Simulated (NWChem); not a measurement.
|  | SMILES | formula | geometry optimised at |
|---|---|---|---|
| A | C1OCOCO1 | C3H6O3 | PBE0/def2-SVP |
| B | c1ncncn1 | C3H3N3 | PBE0/def2-SVP |
| C | P#N | PN | PBE0/def2-SVP |
| D | ClC(Cl)=CCl | C2HCl3 | PBE0/def2-SVP |

**Question.** Rank by dipole moment, lowest first, as NWChem gives it at B3LYP/def2-SVP. Flexible species stand in one conformer each, which need not be the lowest.

**Answer.** B (0.00 D), D (0.77 D), A (1.84 D), C (2.52 D)
